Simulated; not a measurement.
# Ca3Pt2: a trial structure relaxed, part 2 of 4

Aim: relax Ca3Pt2 from this start, anti-tetradymite type (R-3m, No. 166), and see where it ends.

DFT PBE, scalar-relativistic, plane waves, PAW. The steps go on from the part before.

## 3. A loose first relaxation

input.yaml

```yaml
crystal:
  lattice:
    - [1.9906187047, 1.149284245, 9.2275274487]
    - [-1.9906187047, 1.149284245, 9.2275274487]
    - [0.0, -2.29856849, 9.2275274487]
  atoms:
    - { symbol: Ca, position: [0.0, 0.0, 0.0] }
    - { symbol: Ca, position: [0.2095, 0.2095, 0.2095] }
    - { symbol: Ca, position: [0.7905, 0.7905, 0.7905] }
    - { symbol: Pt, position: [0.4, 0.4, 0.4] }
    - { symbol: Pt, position: [0.6, 0.6, 0.6] }
basis:
  ecutwfc: 420
kpoints:
  mp_grid: { grid: [6, 6, 6] }
hamiltonian:
  xc: pbe
scf:
  occupations: { method: gaussian, width: 0.1 }
  lower_state_search: "off"
output:
  forces: true
  stress: true
  eigenvalues: true
relax:
  adjacent_minimum: "off"
  f_tol: 0.04
  max_steps: 70
  cell: { stress_tol: 0.4 }
```

Launch:

```
$ dft run input.yaml --threads 1 --pin off --max-ram 2560MiB --backend cpu --events-out ev --progress --plain --runs-dir out
```

What it wrote:

```text
Warning: RAYON_NUM_THREADS=1 ignored (pool sized by the plan → 1); use --threads N
basis.fft_grid_basis auto: the FFT boxes are laid along the combinations [[1, 0, -1], [0, 1, -1], [0, 0, 1]] of the cell's own vectors, 3.981, 3.981 and 9.510 Å long. The dense box has 27×27×64 points. Along the cell's own vectors, as sized, it would have 64×64×64, 5.62 times as many. Of the 12 symmetry operations that the crystal satisfies within crystal.symmetry.tolerance (time reversal apart; of a slab, those that keep its plane) the dense box along the cell's own vectors carries 12, and the one as laid loses 8 of those. basis.fft_grid_basis: typed keeps the cell's own vectors: state it where this run's energies or levels are differenced outside the engine with another run's, or held beside a run that keeps those vectors.
Engine: dft, aarch64-unknown-linux-gnu
Pseudopotentials: kind: paw
Pseudopotential: Ca, paw, valence charge 10, recommended cutoff 420 eV (normal), Ca.paw
Pseudopotential: Pt, paw, valence charge 18, recommended cutoff 420 eV (normal), Pt.paw
Functional definition: PBE
  parameter kappa = 0.804
  parameter beta = 0.06672455060314922
  exchange = pbe_x(kappa = kappa, mu = beta*pi^2/3)
  correlation = pbe_c(beta = beta)
Crystal: 5 atoms, lattice volume = 126.664 Å³
Basis set: ecut = 420 eV, 2503 PW (Γ), FFT grids on a1−a3, a2−a3, a3, exchange–correlation on 54×54×128 points (8 copies of the dense FFT grid, shifted against one another)
Bands: 40, of which v1, the nominal top of the filled ones, is band 33 counted from 1 (32 counted from 0)
Symmetry: 12 space group operations
Space group: R-3m (ITA 166), of the structure as read, at distance tolerance 5.0e-5 Å
k-points: 32 of 216
Non-local potential: Ca, projectors of the file, l = 0: 3, l = 1: 2, l = 2: 2
Non-local potential: Pt, projectors of the file, l = 0: 3, l = 1: 2, l = 2: 2, l = 3: 1
PAW form: soft (Blöchl's): semilocal exchange-correlation on the pseudo side does not see the compensation charge
PAW one-centre angular grid: Ca, 110 points (default); XC on 64 Gauss nodes
PAW one-centre angular grid: Pt, 590 points (default); XC on 64 Gauss nodes
Initial density: superposition of atomic densities (neutral atoms: chi_scale 0, normalization atom), corrected by the library's trained network
Initial wavefunctions: pseudopotential atomic-orbital guess
Functional: x = pbe(κ = 0.804, μ = 0.2195149727645171), c = pbe(β = 0.06672455060314922)
SCF iter   1: F=—  HF=-30499.009058 eV  |F-HF|=—  |Δ(HF+E_count)|=         —  Δρ=3.60e-3  dr2=1.07e-1  ethr=1.77e-3  ⟨swp⟩=9.2  Hψ=5800  notcnv=0
preconditioner: auto → Kerker (q_TF=auto, 2.447 Å⁻¹)  [metal: Δε(μ)=0.073 eV  Ē_g=4.299 eV  σ=0.100 eV  W_gap=0.39  n_scr=36 (ndim 8)  ℏωp=16.8 eV  f_vac=0.000  D(μ)=0.89/eV (n_scr^D=2)]
SCF iter   2: F=—  HF=-30499.004862 eV  |F-HF|=—  |Δ(HF+E_count)|=   4.20e-3  Δρ=2.66e-3  dr2=8.02e-2  ethr=1.62e-4  ⟨swp⟩=1.0  Hψ=1536  notcnv=0
SCF iter   3: F=—  HF=-30498.997466 eV  |F-HF|=—  |Δ(HF+E_count)|=   7.40e-3  Δρ=2.48e-3  dr2=1.25e-2  ethr=1.21e-4  ⟨swp⟩=2.0  Hψ=1456  notcnv=0
SCF iter   4: F=—  HF=-30498.995526 eV  |F-HF|=—  |Δ(HF+E_count)|=   1.94e-3  Δρ=1.35e-3  dr2=5.39e-3  ethr=1.90e-5  ⟨swp⟩=2.2  Hψ=1648  notcnv=0
SCF iter   5: F=—  HF=-30498.994904 eV  |F-HF|=—  |Δ(HF+E_count)|=   6.22e-4  Δρ=4.66e-4  dr2=1.14e-3  ethr=8.16e-6  ⟨swp⟩=2.0  Hψ=1634  notcnv=0
SCF iter   6: F=—  HF=-30498.994788 eV  |F-HF|=—  |Δ(HF+E_count)|=   1.15e-4  Δρ=1.20e-4  dr2=7.61e-5  ethr=1.73e-6  ⟨swp⟩=1.6  Hψ=1254  notcnv=0
SCF iter   7: F=—  HF=-30498.994778 eV  |F-HF|=—  |Δ(HF+E_count)|=   1.02e-5  Δρ=3.94e-5  dr2=8.89e-6  ethr=1.15e-7  ⟨swp⟩=1.2  Hψ=1287  notcnv=0  defer=42
SCF iter   8: F=—  HF=-30498.994778 eV  |F-HF|=—  |Δ(HF+E_count)|=   5.34e-7  Δρ=1.33e-5  dr2=8.97e-7  ethr=1.35e-8  ⟨swp⟩=1.7  Hψ=1264  notcnv=0  defer=42
SCF iter   9: F=—  HF=-30498.994778 eV  |F-HF|=—  |Δ(HF+E_count)|=   5.13e-8  Δρ=5.51e-6  dr2=1.62e-7  ethr=1.36e-9  ⟨swp⟩=1.6  Hψ=1296  notcnv=0  defer=42
SCF iter  10: F=-30498.994778 eV  HF=-30498.994778 eV  |F-HF|=2.18e-10  |Δ(HF+E_count)|=   1.49e-8  Δρ=5.97e-7  dr2=5.34e-10  ethr=1.52e-10  ⟨swp⟩=9.7  Hψ=4928  notcnv=0
SCF 1 converged in 10 iterations: F = -30498.994778 eV  dr2 = 5.34e-10
relax step   1: F+E_penalty+E_count = -30498.99477750 eV  Δ(F+E_penalty+E_count) = +0.000e0 eV  max|allowed force component| = 1.604e0 eV/Å  Δτ_max = 0.0000 Å  P = +3.882 GPa  Ω = 126.664 Å³  (10 SCF iters, dr2 threshold 1.00e-7 eV, accepted)
Crystal: 5 atoms, lattice volume = 133.576 Å³
Basis set: ecut = 420 eV, 2611 PW (Γ), FFT grids on a1−a3, a2−a3, a3, exchange–correlation on 54×54×128 points (8 copies of the dense FFT grid, shifted against one another)
Initial density: handed on by an earlier stage of this run
Initial wavefunctions: those handed on with the density
SCF iter   1: F=—  HF=-30499.867162 eV  |F-HF|=—  |Δ(HF+E_count)|=         —  Δρ=1.74e-2  dr2=2.38e0  ethr=3.10e-3  ⟨swp⟩=9.9  Hψ=5504  notcnv=0
preconditioner: auto → Kerker (q_TF=auto, 2.426 Å⁻¹)  [metal: Δε(μ)=0.072 eV  Ē_g=4.807 eV  σ=0.100 eV  W_gap=0.37  n_scr=36 (ndim 8)  ℏωp=16.4 eV  f_vac=0.000  D(μ)=1.50/eV (n_scr^D=4)]
SCF iter   2: F=—  HF=-30499.634655 eV  |F-HF|=—  |Δ(HF+E_count)|=   2.33e-1  Δρ=8.83e-3  dr2=8.62e-1  ethr=3.10e-3  ⟨swp⟩=1.7  Hψ=1596  notcnv=0  defer=20
SCF iter   3: F=—  HF=-30499.525026 eV  |F-HF|=—  |Δ(HF+E_count)|=   1.10e-1  Δρ=3.09e-3  dr2=1.45e-1  ethr=1.31e-3  ⟨swp⟩=2.0  Hψ=1419  notcnv=0  defer=48
SCF iter   4: F=—  HF=-30499.507488 eV  |F-HF|=—  |Δ(HF+E_count)|=   1.75e-2  Δρ=9.51e-4  dr2=2.99e-3  ethr=2.19e-4  ⟨swp⟩=1.9  Hψ=1488  notcnv=0  defer=46
SCF iter   5: F=—  HF=-30499.507506 eV  |F-HF|=—  |Δ(HF+E_count)|=   1.85e-5  Δρ=3.40e-4  dr2=3.53e-4  ethr=4.54e-6  ⟨swp⟩=1.7  Hψ=1440  notcnv=0  defer=46
SCF iter   6: F=—  HF=-30499.507519 eV  |F-HF|=—  |Δ(HF+E_count)|=   1.26e-5  Δρ=9.86e-5  dr2=2.19e-5  ethr=5.34e-7  ⟨swp⟩=2.3  Hψ=1745  notcnv=0  defer=46
SCF iter   7: F=—  HF=-30499.507522 eV  |F-HF|=—  |Δ(HF+E_count)|=   3.11e-6  Δρ=2.48e-5  dr2=1.35e-6  ethr=3.32e-8  ⟨swp⟩=2.1  Hψ=1730  notcnv=0  defer=46
SCF iter   8: F=-30499.507523 eV  HF=-30499.507522 eV  |F-HF|=1.21e-8  |Δ(HF+E_count)|=   2.90e-7  Δρ=7.06e-6  dr2=8.03e-8  ethr=7.58e-10  ⟨swp⟩=10.7  Hψ=5598  notcnv=0
SCF 2 converged in 8 iterations: F = -30499.507523 eV  dr2 = 8.03e-8
relax step   2: F+E_penalty+E_count = -30499.50752250 eV  Δ(F+E_penalty+E_count) = -5.127e-1 eV  max|allowed force component| = 4.006e-1 eV/Å  Δτ_max = 0.1949 Å  P = +2.924 GPa  Ω = 133.576 Å³  energy of the carried Pulay correction = -8.329e-4 eV  (8 SCF iters, dr2 threshold 5.00e-7 eV, accepted)
Crystal: 5 atoms, lattice volume = 154.095 Å³
Basis set: ecut = 420 eV, 2973 PW (Γ), FFT grids on a1−a3, a2−a3, a3, exchange–correlation on 54×54×128 points (8 copies of the dense FFT grid, shifted against one another)
SCF iter   1: F=—  HF=-30500.278720 eV  |F-HF|=—  |Δ(HF+E_count)|=         —  Δρ=2.35e-2  dr2=3.61e0  ethr=3.10e-3  ⟨swp⟩=10.5  Hψ=5927  notcnv=0
preconditioner: auto → Kerker (q_TF=auto, 2.369 Å⁻¹)  [metal: Δε(μ)=0.041 eV  Ē_g=4.734 eV  σ=0.100 eV  W_gap=0.22  n_scr=36 (ndim 8)  ℏωp=15.3 eV  f_vac=0.000  D(μ)=1.58/eV (n_scr^D=4)]
SCF iter   2: F=—  HF=-30499.847215 eV  |F-HF|=—  |Δ(HF+E_count)|=   4.32e-1  Δρ=1.07e-2  dr2=1.10e0  ethr=3.10e-3  ⟨swp⟩=2.3  Hψ=1983  notcnv=0  defer=51
SCF iter   3: F=—  HF=-30499.718018 eV  |F-HF|=—  |Δ(HF+E_count)|=   1.29e-1  Δρ=4.49e-3  dr2=3.28e-1  ethr=1.66e-3  ⟨swp⟩=2.0  Hψ=1441  notcnv=0  defer=50
SCF iter   4: F=—  HF=-30499.675660 eV  |F-HF|=—  |Δ(HF+E_count)|=   4.24e-2  Δρ=1.31e-3  dr2=6.85e-3  ethr=4.97e-4  ⟨swp⟩=2.3  Hψ=1673  notcnv=0  defer=50
SCF iter   5: F=—  HF=-30499.675883 eV  |F-HF|=—  |Δ(HF+E_count)|=   2.23e-4  Δρ=3.84e-4  dr2=7.28e-4  ethr=1.04e-5  ⟨swp⟩=2.0  Hψ=1541  notcnv=0  defer=48
SCF iter   6: F=—  HF=-30499.675876 eV  |F-HF|=—  |Δ(HF+E_count)|=   6.60e-6  Δρ=1.39e-4  dr2=9.07e-5  ethr=1.10e-6  ⟨swp⟩=1.7  Hψ=1320  notcnv=0  defer=48
SCF iter   7: F=—  HF=-30499.675908 eV  |F-HF|=—  |Δ(HF+E_count)|=   3.13e-5  Δρ=4.84e-5  dr2=6.73e-6  ethr=1.37e-7  ⟨swp⟩=2.1  Hψ=1691  notcnv=0  defer=48
SCF iter   8: F=—  HF=-30499.675909 eV  |F-HF|=—  |Δ(HF+E_count)|=   1.50e-6  Δρ=1.66e-5  dr2=6.14e-7  ethr=1.02e-8  ⟨swp⟩=2.0  Hψ=1943  notcnv=0  defer=48
SCF iter   9: F=-30499.675909 eV  HF=-30499.675909 eV  |F-HF|=2.45e-9  |Δ(HF+E_count)|=   1.20e-7  Δρ=5.20e-6  dr2=1.02e-7  ethr=7.58e-10  ⟨swp⟩=11.2  Hψ=5022  notcnv=0
SCF 3 converged in 9 iterations: F = -30499.675909 eV  dr2 = 1.02e-7
relax step   3: F+E_penalty+E_count = -30499.67590926 eV  Δ(F+E_penalty+E_count) = -1.684e-1 eV  max|allowed force component| = 3.555e-1 eV/Å  Δτ_max = 0.1853 Å  P = -1.736 GPa  Ω = 154.095 Å³  energy of the carried Pulay correction = -3.065e-3 eV  (9 SCF iters, dr2 threshold 5.00e-7 eV, accepted)
Crystal: 5 atoms, lattice volume = 148.932 Å³
Basis set: ecut = 420 eV, 2865 PW (Γ), FFT grids on a1−a3, a2−a3, a3, exchange–correlation on 54×54×128 points (8 copies of the dense FFT grid, shifted against one another)
iter 1 solved again at ethr=3.62e-4 eV; its pass at ethr=3.10e-3 eV (dr2=2.39e-1 eV) is discarded
SCF iter   1: F=—  HF=-30499.787322 eV  |F-HF|=—  |Δ(HF+E_count)|=         —  Δρ=8.03e-3  dr2=2.45e-1  ethr=3.62e-4  ⟨swp⟩=1.0  Hψ=6514  notcnv=0
preconditioner: auto → Kerker (q_TF=auto, 2.382 Å⁻¹)  [metal: Δε(μ)=0.044 eV  Ē_g=4.209 eV  σ=0.100 eV  W_gap=0.23  n_scr=36 (ndim 8)  ℏωp=15.5 eV  f_vac=0.000  D(μ)=1.96/eV (n_scr^D=4)]
SCF iter   2: F=—  HF=-30499.753731 eV  |F-HF|=—  |Δ(HF+E_count)|=   3.36e-2  Δρ=3.33e-3  dr2=3.24e-2  ethr=3.62e-4  ⟨swp⟩=2.0  Hψ=1549  notcnv=0
SCF iter   3: F=—  HF=-30499.748884 eV  |F-HF|=—  |Δ(HF+E_count)|=   4.85e-3  Δρ=1.01e-3  dr2=2.72e-3  ethr=4.91e-5  ⟨swp⟩=2.0  Hψ=1587  notcnv=0
SCF iter   4: F=—  HF=-30499.748622 eV  |F-HF|=—  |Δ(HF+E_count)|=   2.62e-4  Δρ=3.20e-4  dr2=3.06e-4  ethr=4.12e-6  ⟨swp⟩=2.0  Hψ=1686  notcnv=0
SCF iter   5: F=—  HF=-30499.748607 eV  |F-HF|=—  |Δ(HF+E_count)|=   1.51e-5  Δρ=8.57e-5  dr2=4.44e-5  ethr=4.63e-7  ⟨swp⟩=2.2  Hψ=1705  notcnv=0
SCF iter   6: F=—  HF=-30499.748606 eV  |F-HF|=—  |Δ(HF+E_count)|=   1.54e-6  Δρ=2.99e-5  dr2=3.59e-6  ethr=6.73e-8  ⟨swp⟩=1.5  Hψ=1339  notcnv=0
SCF iter   7: F=-30499.748605 eV  HF=-30499.748606 eV  |F-HF|=2.51e-7  |Δ(HF+E_count)|=   1.67e-7  Δρ=1.05e-5  dr2=4.20e-7  ethr=7.58e-10  ⟨swp⟩=6.9  Hψ=5249  notcnv=0
SCF 4 converged in 7 iterations: F = -30499.748605 eV  dr2 = 4.20e-7
relax step   4: F+E_penalty+E_count = -30499.74860546 eV  Δ(F+E_penalty+E_count) = -7.270e-2 eV  max|allowed force component| = 2.725e-1 eV/Å  Δτ_max = 0.0544 Å  P = -0.307 GPa  Ω = 148.932 Å³  energy of the carried Pulay correction = -2.535e-3 eV  (7 SCF iters, dr2 threshold 5.00e-7 eV, accepted)
Crystal: 5 atoms, lattice volume = 149.504 Å³
Basis set: ecut = 420 eV, 2871 PW (Γ), FFT grids on a1−a3, a2−a3, a3, exchange–correlation on 54×54×128 points (8 copies of the dense FFT grid, shifted against one another)
iter 1 solved again at ethr=3.72e-4 eV; its pass at ethr=3.10e-3 eV (dr2=2.46e-1 eV) is discarded
SCF iter   1: F=—  HF=-30499.821213 eV  |F-HF|=—  |Δ(HF+E_count)|=         —  Δρ=1.01e-2  dr2=2.52e-1  ethr=3.72e-4  ⟨swp⟩=1.1  Hψ=7188  notcnv=0
preconditioner: auto → Kerker (q_TF=auto, 2.381 Å⁻¹)  [metal: Δε(μ)=0.052 eV  Ē_g=4.321 eV  σ=0.100 eV  W_gap=0.28  n_scr=36 (ndim 8)  ℏωp=15.5 eV  f_vac=0.000  D(μ)=2.07/eV (n_scr^D=4)]
SCF iter   2: F=—  HF=-30499.779029 eV  |F-HF|=—  |Δ(HF+E_count)|=   4.22e-2  Δρ=5.01e-3  dr2=4.95e-2  ethr=3.72e-4  ⟨swp⟩=1.5  Hψ=1301  notcnv=0
SCF iter   3: F=—  HF=-30499.769244 eV  |F-HF|=—  |Δ(HF+E_count)|=   9.79e-3  Δρ=8.32e-4  dr2=1.42e-3  ethr=7.50e-5  ⟨swp⟩=2.0  Hψ=1694  notcnv=0
SCF iter   4: F=—  HF=-30499.769254 eV  |F-HF|=—  |Δ(HF+E_count)|=   9.67e-6  Δρ=4.21e-4  dr2=5.12e-4  ethr=2.16e-6  ⟨swp⟩=2.0  Hψ=1621  notcnv=0
SCF iter   5: F=—  HF=-30499.769252 eV  |F-HF|=—  |Δ(HF+E_count)|=   2.14e-6  Δρ=1.67e-4  dr2=2.08e-4  ethr=7.76e-7  ⟨swp⟩=2.0  Hψ=1626  notcnv=0
SCF iter   6: F=—  HF=-30499.769274 eV  |F-HF|=—  |Δ(HF+E_count)|=   2.21e-5  Δρ=8.05e-5  dr2=3.16e-5  ethr=3.15e-7  ⟨swp⟩=1.1  Hψ=1282  notcnv=0
SCF iter   7: F=—  HF=-30499.769269 eV  |F-HF|=—  |Δ(HF+E_count)|=   4.68e-6  Δρ=2.10e-5  dr2=2.72e-6  ethr=4.79e-8  ⟨swp⟩=2.0  Hψ=1711  notcnv=0
SCF iter   8: F=-30499.769269 eV  HF=-30499.769269 eV  |F-HF|=8.94e-8  |Δ(HF+E_count)|=   3.94e-7  Δρ=6.61e-6  dr2=1.60e-7  ethr=7.58e-10  ⟨swp⟩=6.4  Hψ=5246  notcnv=0
SCF 5 converged in 8 iterations: F = -30499.769269 eV  dr2 = 1.60e-7
relax step   5: F+E_penalty+E_count = -30499.76926859 eV  Δ(F+E_penalty+E_count) = -2.066e-2 eV  max|allowed force component| = 5.158e-3 eV/Å  Δτ_max = 0.0871 Å  P = -0.188 GPa  Ω = 149.504 Å³  energy of the carried Pulay correction = -2.594e-3 eV  (8 SCF iters, dr2 threshold 5.00e-7 eV, accepted)
Basis set: ecut = 420 eV, 2871 PW (Γ), FFT grids on a1−a3, a2−a3, a3, exchange–correlation on 60×60×144 points (8 copies of the dense FFT grid, shifted against one another)
Initial wavefunctions: pseudopotential atomic-orbital guess (no wavefunctions were taken with the density)
iter 1 solved again at ethr=1.16e-6 eV; its pass at ethr=3.10e-3 eV (dr2=7.63e-4 eV) is discarded
SCF iter   1: F=—  HF=-30499.771439 eV  |F-HF|=—  |Δ(HF+E_count)|=         —  Δρ=3.21e-4  dr2=8.71e-6  ethr=1.16e-6  ⟨swp⟩=2.8  Hψ=8717  notcnv=0
preconditioner: auto → Kerker (q_TF=auto, 2.381 Å⁻¹)  [metal: Δε(μ)=0.041 eV  Ē_g=4.321 eV  σ=0.100 eV  W_gap=0.23  n_scr=36 (ndim 8)  ℏωp=15.5 eV  f_vac=0.000  D(μ)=2.05/eV (n_scr^D=4)]
SCF iter   2: F=—  HF=-30499.772240 eV  |F-HF|=—  |Δ(HF+E_count)|=   8.01e-4  Δρ=1.64e-4  dr2=2.25e-6  ethr=1.32e-8  ⟨swp⟩=1.9  Hψ=1682  notcnv=0
SCF iter   3: F=—  HF=-30499.772520 eV  |F-HF|=—  |Δ(HF+E_count)|=   2.80e-4  Δρ=5.73e-6  dr2=5.42e-8  ethr=3.41e-9  ⟨swp⟩=2.0  Hψ=2340  notcnv=0
SCF iter   4: F=—  HF=-30499.772520 eV  |F-HF|=—  |Δ(HF+E_count)|=   2.04e-8  Δρ=1.97e-6  dr2=8.42e-9  ethr=8.21e-11  ⟨swp⟩=2.0  Hψ=1624  notcnv=0
SCF iter   5: F=—  HF=-30499.772520 eV  |F-HF|=—  |Δ(HF+E_count)|=   6.68e-9  Δρ=9.11e-7  dr2=3.95e-9  ethr=4.85e-12  ⟨swp⟩=6.4  Hψ=4691  notcnv=0
SCF iter   6: F=-30499.772520 eV  HF=-30499.772520 eV  |F-HF|=2.33e-10  |Δ(HF+E_count)|=  1.06e-10  Δρ=4.92e-7  dr2=7.94e-10  ethr=4.85e-12  ⟨swp⟩=3.0  Hψ=3324  notcnv=0
SCF 6 converged in 6 iterations: F = -30499.772520 eV  dr2 = 7.94e-10
relax step   6: F+E_penalty+E_count = -30499.77252019 eV  Δ(F+E_penalty+E_count) = -3.252e-3 eV  max|allowed force component| = 4.632e-3 eV/Å  Δτ_max = 0.0000 Å  P = -0.158 GPa  Ω = 149.504 Å³  stress off target by 3.33e-1 GPa  SCF on the basis re-selected at this cell (its energy is not comparable with the rows above)  (6 SCF iters)
basis re-selected at this cell: Δ(F+E_penalty+E_count) = -3.252e-3 eV, ΔP = +0.031 GPa vs the last step (what re-selecting the basis moved, of the pressure what is left beyond the Pulay correction that the steps carried, after the strain that the cell walked since its last selection, with what the two solves' SCF thresholds leave and, on support functions, any second-order correction that the steps lacked; it is no measure of the basis error at this ecutwfc). The dense FFT grid was sized anew with the basis: this SCF ran on 30×30×72 points, the steps before it on 27×27×64, so part of this shift can come from that change (see relax.cell in the input reference). This SCF's stress stands 3.33e-1 GPa from its target on what of the cell is left free (relax.cell.stress_tol is 4.00e-1 GPa) and its largest allowed force component is 4.63e-3 eV/Å (relax.f_tol is 4.00e-2 eV/Å): within both
SCF converged after 6 iterations
Free energy (F): -30499.772520 eV
Harris-Foulkes:  -30499.772520 eV  (|F-HF|=2.33e-10)
Internal energy: -30499.762260 eV  (E = F + TS)
E sigma→0 (E₀):  -30499.767390 eV
Entropy (-TS):   -0.010260 eV (-2.052 meV/atom)
Fermi energy:    8.287760 eV
--- Per-component energies (eV) ---
  E_band       = -1161.925987
  E_kinetic    = 2118.604832
  E_local      = -9243.160582  (includes V_loc(G=0)·N_el)
  E_nonlocal   = 594.145108
  E_hartree    = 3633.508872
  E_xc         = -935.854153
  E_vxc        = -1119.484519  (∫ρ·V_xc dr)
  E_paw        = -21486.705406  (= ΣΔE_a)
  E_vpaw       = -779.047666  (= ΣTr[D̂ρ^β])
  E_aug_tail   = 0.000372  (compensation charges beyond the density's cutoff)
  E_ewald      = -5180.301303
  E_smearing   = -0.010260  (= −TS)
  E_closure    = 0.000000  (closes the sum)
  Σ components = -30499.772520   (vs F -30499.772520, Δ=0.00e0)
--- Forces (eV/Å), atoms counted from 1 ---
  atom   1  Ca     0.00000000    -0.00000000     0.00000000
  atom   2  Ca     0.00000000    -0.00000000     0.00104614
  atom   3  Ca     0.00000000     0.00000000    -0.00104614
  atom   4  Pt     0.00000000     0.00000000    -0.00463165
  atom   5  Pt     0.00000000    -0.00000000     0.00463165
  max |Σ_I F_I| component: 5.30e-31 eV/Å
--- Stress (GPa, compression-positive) ---
       -0.069890      -0.000000       0.000000
       -0.000000      -0.069890      -0.000000
        0.000000      -0.000000      -0.333355
  P = ⅓ Tr σ = -0.1577 GPa (-1.577 kbar)
--- Band table (eV; the first three rows and the last of 32) ---
  k-point 0: bands = ["-89.0569", "-89.0569", "-43.3270", "-43.3270", "-43.3268", "-43.3268", "-43.3251", "-43.3239", "-32.7388", "-32.7368", "-32.1252", "-13.8120", "-13.7867", "-13.7413", "-13.7413", "-13.7380", "-13.7380", "-13.1830", "-13.1459", "-13.1459", "3.1023", "4.3046", "5.5877", "5.6140", "5.6140", "5.7671", "5.7671", "5.8024", "5.8024", "5.8595", "6.1234", "6.1234", "6.2432", "9.3497", "10.0669", "10.7182", "10.7182", "11.5878", "11.5878", "12.5968"]
  k-point 1: bands = ["-89.0569", "-89.0569", "-43.3276", "-43.3274", "-43.3271", "-43.3269", "-43.3249", "-43.3238", "-32.7376", "-32.7359", "-32.1242", "-13.8083", "-13.7858", "-13.7561", "-13.7530", "-13.7453", "-13.7411", "-13.1809", "-13.1626", "-13.1500", "3.4766", "4.5698", "5.5400", "5.6284", "5.6652", "5.6987", "5.7748", "5.8687", "5.8728", "5.8992", "6.0773", "6.1723", "6.9251", "9.3810", "9.7172", "10.7749", "10.8941", "11.0540", "11.6220", "11.9733"]
  k-point 2: bands = ["-89.0569", "-89.0569", "-43.3288", "-43.3286", "-43.3274", "-43.3272", "-43.3245", "-43.3238", "-32.7351", "-32.7340", "-32.1220", "-13.8009", "-13.7929", "-13.7825", "-13.7768", "-13.7529", "-13.7475", "-13.1956", "-13.1768", "-13.1581", "4.4284", "5.0834", "5.3191", "5.7154", "5.7699", "5.8341", "5.8650", "5.9856", "6.1370", "6.2053", "6.2263", "6.3571", "7.9053", "8.7087", "9.1302", "10.1272", "10.5923", "10.9178", "10.9918", "11.3997"]
  k-point 31: bands = ["-89.0569", "-89.0569", "-43.3270", "-43.3270", "-43.3268", "-43.3268", "-43.3251", "-43.3239", "-32.7388", "-32.7369", "-32.1252", "-13.8151", "-13.7833", "-13.7416", "-13.7416", "-13.7377", "-13.7377", "-13.1832", "-13.1459", "-13.1459", "3.2173", "4.0314", "5.5900", "5.6175", "5.6175", "5.6471", "5.7636", "5.7636", "5.7996", "5.7996", "6.1262", "6.1262", "7.4084", "7.8675", "10.7523", "10.7523", "10.9631", "11.5859", "11.5859", "12.3993"]
--- Relaxed structure (5 steps of the walk, 5 accepted, 1 SCFs on fresh bases) ---
  F+E_penalty+E_count = -30499.77252019 eV   max|allowed force component| = 4.632e-3 eV/Å   (the final SCF, on the basis selected at the relaxed cell)
  cell:  # Å, volume = 149.5043 Å³
    - [2.0758732699393327, 1.198505991203023, 10.015241635651972]
    - [-2.0758732699393327, 1.198505991203023, 10.015241635651972]
    - [-2.2045536029956263e-35, -2.397011982406046, 10.015241635651972]
  atoms:
    - { symbol: Ca, position: [1.2532959926126252e-19, 1.2532959926126247e-19, 1.2532959926126272e-19] }
    - { symbol: Ca, position: [0.22570837241221256, 0.22570837241221256, 0.22570837241221256] }
    - { symbol: Ca, position: [0.7742916275877876, 0.7742916275877876, 0.7742916275877876] }
    - { symbol: Pt, position: [0.3911133492311335, 0.3911133492311335, 0.3911133492311335] }
    - { symbol: Pt, position: [0.6088866507688666, 0.6088866507688666, 0.6088866507688666] }
```

Wall time 65 s (1 thread of Arm Neoverse V1, shared host); peak memory 0.45 GiB.

Step by step:

| step | energy from step 1 (eV/cell) | largest force component (eV/Å) | pressure (GPa) | volume (Å³) |
| --- | --- | --- | --- | --- |
| 1 | 0.0000 | 1.6045 | 3.88 | 126.66 |
| 2 | -0.5127 | 0.4006 | 2.92 | 133.58 |
| 3 | -0.6811 | 0.3555 | -1.74 | 154.09 |
| 4 | -0.7538 | 0.2725 | -0.31 | 148.93 |
| 5 | -0.7745 | 0.0052 | -0.19 | 149.50 |
| 6 | -0.7777 | 0.0046 | -0.16 | 149.50 |

Step 1 is the start. Step 6 repeats the geometry before it on a plane-wave basis chosen anew for that cell, so its energy need not be comparable with the rows above.

Lengths and angles in the start's conventional setting:

|  | before | after | change |
| --- | --- | --- | --- |
| a (Å) | 3.981 | 4.152 | +4.3 % |
| b (Å) | 3.981 | 4.152 | +4.3 % |
| c (Å) | 27.683 | 30.046 | +8.5 % |
| volume (Å³/atom) | 25.33 | 29.90 | +18.0 % |
| shortest distance (Å) | 2.791 | 2.826 | +1.3 % |
| space group (0.01 Å) | R-3m | R-3m | same |

Forces and stress were held to the start's 12 operations: a distortion of lower symmetry was not tested.

(Part 2 of 4 ends here.)
